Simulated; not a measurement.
# MgZn5S6: a closer look at a trial structure, part 2 of 4

Aim: for this structure of MgZn5S6, compute bands, density of states and charges, tighten the relaxation and compute its phonons.

DFT PBE, scalar-relativistic, plane waves, PAW. The steps go on from the part before.

## 3. Changing settings: mp_grid.shift [0.5, 0.5, 0.5]

input.yaml reads:

```yaml
crystal:
  lattice:
    - [3.8767270994, 0.0, 0.0]
    - [-1.9383635497, 3.3573441516, 0.0]
    - [0.0, 0.0, 19.0320949971]
  atoms:
    - { symbol: Mg, position: [0.3333333333, 0.6666666667, 0.1665510649] }
    - { symbol: Zn, position: [0.0, 0.0, 0.9959130139] }
    - { symbol: Zn, position: [0.0, 0.0, 0.5021333815] }
    - { symbol: Zn, position: [0.6666666667, 0.3333333333, 0.6668207647] }
    - { symbol: Zn, position: [0.6666666667, 0.3333333333, 0.3376654703] }
    - { symbol: Zn, position: [0.3333333333, 0.6666666667, 0.8312198176] }
    - { symbol: S, position: [0.0, 0.0, 0.1196553576] }
    - { symbol: S, position: [0.0, 0.0, 0.6262935995] }
    - { symbol: S, position: [0.3333333333, 0.6666666667, 0.2964434297] }
    - { symbol: S, position: [0.6666666667, 0.3333333333, 0.7907283733] }
    - { symbol: S, position: [0.6666666667, 0.3333333333, 0.4614318276] }
    - { symbol: S, position: [0.3333333333, 0.6666666667, 0.9551438994] }
basis:
  ecutwfc: 420
kpoints:
  mp_grid: { grid: [12, 12, 2], shift: [0.5, 0.5, 0.5] }
hamiltonian:
  xc: pbe
scf:
  occupations: { method: gaussian, width: 0.02 }
output:
  forces: true
  eigenvalues: true
  stress: true
```

Command:

```console
> dft run input.yaml --threads 4 --pin off --max-ram 8192MiB --backend cpu --events-out ev --progress --plain --runs-dir out
```

What it wrote:

```text
Warning: crystal.symmetry: narrowed to the stabiliser of the k-point mesh — unitary ops 6 → 2; excluded 4 operations that carry a point of the 12×12×2 mesh (shift [0.5, 0.5, 0.5]) off the mesh (the run samples exactly the mesh kpoints.mp_grid names, as under crystal.symmetry.detect: false, and its converged state has the mesh's symmetry, not the crystal's; ε∞, the Born charges and the force constants of a linear response (`dielectric:` by the response, `phonons.method: dfpt`) are averaged over those of the crystal's operations that the state keeps within a tolerance, where `mesh_tensors`, `unaveraged_element` or `gamma_mean_max_change_ev_ang2` stands beside them; a row that `dielectric.field_direction` solves alone is averaged likewise, with nothing beside; a Γ-centred mesh of equal divisions is mapped onto itself by every operation and keeps the whole group, as does a half-shifted one under kpoints.further_shifts: images)
Warning: RAYON_NUM_THREADS=4 ignored (pool sized by the plan → 4); use --threads N
Engine: dft, x86_64-unknown-linux-gnu
Pseudopotentials: kind: paw
Pseudopotential: Mg, paw, valence charge 10, recommended cutoff 420 eV (normal), Mg.paw
Pseudopotential: Zn, paw, valence charge 12, recommended cutoff 420 eV (normal), Zn.paw
Pseudopotential: S, paw, valence charge 6, recommended cutoff 420 eV (normal), S.paw
Functional definition: PBE
  parameter kappa = 0.804
  parameter beta = 0.06672455060314922
  exchange = pbe_x(kappa = kappa, mu = beta*pi^2/3)
  correlation = pbe_c(beta = beta)
Crystal: 12 atoms, lattice volume = 247.712 Å³
Basis set: ecut = 420 eV, 4911 PW (Γ), exchange–correlation on 54×54×256 points (8 copies of the dense FFT grid, shifted against one another)
Bands: 65, of which v1, the nominal top of the filled ones, is band 53 counted from 1 (52 counted from 0)
Symmetry: 2 space group operations
k-points: 78 of 288 (time reversal used)
Non-local potential: Mg, projectors of the file, l = 0: 3, l = 1: 2, l = 2: 1
Non-local potential: Zn, projectors of the file, l = 0: 2, l = 1: 2, l = 2: 3, l = 3: 1
Non-local potential: S, projectors of the file, l = 0: 2, l = 1: 2, l = 2: 2
PAW form: soft (Blöchl's): semilocal exchange-correlation on the pseudo side does not see the compensation charge
PAW one-centre angular grid: Mg, 110 points (default); XC on 64 Gauss nodes
PAW one-centre angular grid: Zn, 590 points (default); XC on 64 Gauss nodes
PAW one-centre angular grid: S, 110 points (default); XC on 64 Gauss nodes
Initial density: superposition of atomic densities (neutral atoms: chi_scale 0, normalization atom), corrected by the library's trained network
Initial wavefunctions: pseudopotential atomic-orbital guess
Functional: x = pbe(κ = 0.804, μ = 0.2195149727645171), c = pbe(β = 0.06672455060314922)
SCF iter   1: F=—  HF=-23942.310029 eV  |F-HF|=—  |Δ(HF+E_count)|=         —  Δρ=7.16e-4  dr2=3.51e-3  ethr=1.77e-3  ⟨swp⟩=9.1  Hψ=23970  notcnv=0  defer=14
preconditioner: auto → Resta (q_TF=auto, 2.368 Å⁻¹)  ε∞=6.0  [insulator: Δε(μ)=2.357 eV  Ē_g=10.466 eV  σ=0.020 eV  W_gap=1.00  n_scr=68 (ndim 8)  ℏωp=23.4 eV  f_vac=0.034  D(μ)=0.00/eV (n_scr^D=0)  ε∞_Penn≈6.0]
SCF iter   2: F=—  HF=-23942.308874 eV  |F-HF|=—  |Δ(HF+E_count)|=   1.16e-3  Δρ=4.01e-4  dr2=9.42e-4  ethr=3.31e-6  ⟨swp⟩=2.0  Hψ=10033  notcnv=0  defer=322
SCF iter   3: F=—  HF=-23942.308915 eV  |F-HF|=—  |Δ(HF+E_count)|=   4.12e-5  Δρ=1.99e-4  dr2=9.31e-5  ethr=8.89e-7  ⟨swp⟩=2.0  Hψ=8819  notcnv=0  defer=106
automatic band count: iteration 3 solves 62 bands in place of 65: the levels show a gap, and the empty bands left out lie too high to hold charge; the band table lists the bands solved (type scf.n_extra_bands for more)
SCF iter   4: F=—  HF=-23942.308917 eV  |F-HF|=—  |Δ(HF+E_count)|=   2.16e-6  Δρ=9.24e-5  dr2=3.30e-5  ethr=8.78e-8  ⟨swp⟩=2.0  Hψ=8819  notcnv=0  defer=106
SCF iter   5: F=—  HF=-23942.308916 eV  |F-HF|=—  |Δ(HF+E_count)|=   7.93e-7  Δρ=5.06e-5  dr2=1.00e-5  ethr=3.11e-8  ⟨swp⟩=2.0  Hψ=8811  notcnv=0  defer=106
SCF iter   6: F=—  HF=-23942.308917 eV  |F-HF|=—  |Δ(HF+E_count)|=   6.23e-7  Δρ=1.55e-5  dr2=1.05e-6  ethr=9.44e-9  ⟨swp⟩=2.0  Hψ=8112  notcnv=0  defer=106
SCF iter   7: F=-23942.308917 eV  HF=-23942.308917 eV  |F-HF|=2.62e-8  |Δ(HF+E_count)|=   4.38e-7  Δρ=4.63e-6  dr2=7.79e-8  ethr=9.43e-11  ⟨swp⟩=7.4  Hψ=24627  notcnv=0
SCF 1 converged in 7 iterations: F = -23942.308917 eV  dr2 = 7.79e-8
SCF converged after 7 iterations
Free energy (F): -23942.308917 eV
Harris-Foulkes:  -23942.308917 eV  (|F-HF|=2.62e-8)
Internal energy: -23942.308917 eV  (E = F + TS)
E sigma→0 (E₀):  -23942.308917 eV
Fermi energy:    6.267609 eV
--- Per-component energies (eV) ---
  E_band       = -370.487045
  E_kinetic    = 1372.566328
  E_local      = -12371.451006  (includes V_loc(G=0)·N_el)
  E_nonlocal   = 3338.912444
  E_hartree    = 5079.365013
  E_xc         = -1297.184388
  E_vxc        = -821.301808  (∫ρ·V_xc dr)
  E_paw        = -13037.258414  (= ΣΔE_a)
  E_vpaw       = -2047.943190  (= ΣTr[D̂ρ^β])
  E_aug_tail   = -0.001749  (compensation charges beyond the density's cutoff)
  E_ewald      = -7027.257145
  E_smearing   = -0.000000  (= −TS)
  E_closure    = -0.000000  (closes the sum)
  Σ components = -23942.308917   (vs F -23942.308917, Δ=0.00e0)
--- Forces (eV/Å), atoms counted from 1 ---
  atom   1  Mg     0.00000052    -0.00000030    -0.00261338
  atom   2  Zn     0.00000019    -0.00000011     0.00140298
  atom   3  Zn    -0.00000099     0.00000057     0.00071201
  atom   4  Zn     0.00000023    -0.00000013     0.00120413
  atom   5  Zn    -0.00000006     0.00000004     0.00045684
  atom   6  Zn     0.00000074    -0.00000043     0.00138877
  atom   7  S     -0.00000120     0.00000069    -0.00066737
  atom   8  S      0.00000027    -0.00000015    -0.00068742
  atom   9  S     -0.00000025     0.00000015     0.00260556
  atom  10  S     -0.00000021     0.00000012    -0.00119736
  atom  11  S      0.00000102    -0.00000059    -0.00098955
  atom  12  S     -0.00000015     0.00000008    -0.00169091
  max |Σ_I F_I| component: 7.57e-5 eV/Å
--- Stress (GPa, compression-positive) ---
        0.000223       0.000068      -0.000000
        0.000068       0.000302       0.000000
       -0.000000       0.000000       0.000315
  P = ⅓ Tr σ = 0.0003 GPa (0.003 kbar)
--- Band table (eV; the first three rows and the last of 78) ---
  k-point 0: bands = ["-69.2867", "-36.0433", "-36.0432", "-36.0393", "-7.6731", "-7.5321", "-7.3211", "-7.1037", "-6.9240", "-6.6531", "-1.0421", "-1.0368", "-1.0288", "-1.0221", "-1.0161", "-1.0113", "-0.9760", "-0.9716", "-0.9630", "-0.9560", "-0.9518", "-0.9389", "-0.9331", "-0.7965", "-0.6179", "-0.6119", "-0.6024", "-0.5946", "-0.5895", "-0.5853", "-0.5754", "-0.5724", "-0.5632", "-0.5525", "-0.5104", "0.3662", "1.0206", "1.9092", "2.9183", "3.8977", "4.0261", "4.1136", "4.1826", "4.2861", "4.3202", "4.4609", "4.5418", "4.6172", "4.7041", "4.8373", "4.8899", "4.9771", "5.0458", "7.6464", "8.1958", "8.5348", "8.6447", "8.7344", "9.7643", "11.2145", "11.2865", "11.4742"]
  k-point 1: bands = ["-69.2867", "-36.0438", "-36.0433", "-36.0393", "-7.5690", "-7.4336", "-7.2315", "-7.0263", "-6.8610", "-6.5903", "-1.0468", "-1.0358", "-1.0144", "-1.0061", "-0.9986", "-0.9877", "-0.9656", "-0.9516", "-0.9492", "-0.9363", "-0.9280", "-0.9224", "-0.9038", "-0.7848", "-0.6459", "-0.6176", "-0.6077", "-0.6013", "-0.5938", "-0.5856", "-0.5753", "-0.5684", "-0.5577", "-0.5479", "-0.4676", "0.4993", "1.1010", "1.9030", "2.7497", "3.3824", "3.4301", "3.5753", "3.7477", "3.8795", "4.0072", "4.0658", "4.2133", "4.3037", "4.4962", "4.5390", "4.7196", "4.8535", "4.9111", "8.2836", "8.6860", "9.1192", "9.1970", "9.3299", "10.1661", "10.7683", "10.9036", "11.2029"]
  k-point 2: bands = ["-69.2867", "-36.0438", "-36.0433", "-36.0393", "-7.5690", "-7.4336", "-7.2316", "-7.0262", "-6.8611", "-6.5903", "-1.0460", "-1.0364", "-1.0140", "-1.0049", "-1.0004", "-0.9878", "-0.9665", "-0.9543", "-0.9487", "-0.9353", "-0.9277", "-0.9197", "-0.9037", "-0.7853", "-0.6467", "-0.6178", "-0.6085", "-0.5996", "-0.5936", "-0.5859", "-0.5803", "-0.5677", "-0.5539", "-0.5479", "-0.4672", "0.5000", "1.0988", "1.9067", "2.7481", "3.3779", "3.4339", "3.5521", "3.7665", "3.8987", "4.0321", "4.0499", "4.1820", "4.3003", "4.5075", "4.5428", "4.7138", "4.8693", "4.8971", "8.2783", "8.7016", "9.1107", "9.2044", "9.3170", "10.1678", "10.7667", "10.9178", "11.1932"]
  k-point 77: bands = ["-69.2866", "-36.0461", "-36.0439", "-36.0390", "-6.8980", "-6.8308", "-6.7336", "-6.6421", "-6.5804", "-6.2702", "-1.0360", "-0.9851", "-0.9443", "-0.9349", "-0.9252", "-0.9016", "-0.8931", "-0.8337", "-0.7862", "-0.7624", "-0.7474", "-0.7230", "-0.6857", "-0.6659", "-0.6068", "-0.5757", "-0.5565", "-0.5507", "-0.5454", "-0.5386", "-0.5209", "-0.5013", "-0.4413", "-0.3879", "-0.3426", "0.2967", "0.4090", "0.7049", "0.7909", "1.0220", "1.6451", "2.5133", "2.7738", "3.1024", "3.1575", "3.2668", "3.2852", "3.5279", "3.8317", "3.8659", "4.1208", "4.1425", "4.3071", "8.4796", "8.8277", "8.9309", "8.9912", "9.2197", "9.5705", "9.7419", "10.1052", "10.7591"]
```

Wall time 30 s (4 threads of Intel Xeon Platinum 8259CL at 2.50GHz (Skylake/Cascade Lake), shared host); peak memory 1.2 GiB.

| run | ending | energy change | pressure (GPa) | gap (eV) | force (eV/Å) | cycles | time |
| --- | --- | --- | --- | --- | --- | --- | --- |
| step 2 | converged | 0 | 0.0 | 2.11 | 0.00 | 7 | 89 s |
| variant | converged | 0.0 meV/atom | 0.0 | 2.37 | 0.00 | 7 | 30 s |

Changing the k-point mesh moves the energy by 0.0 meV/atom, and the gap on the mesh goes from 2.11 to 2.37 eV. Sampling errors of the energy have no fixed sign. A gap read on a mesh depends on which points the mesh holds, and a coarse mesh shifts the density too.

(Continued in part 3 of 4.)
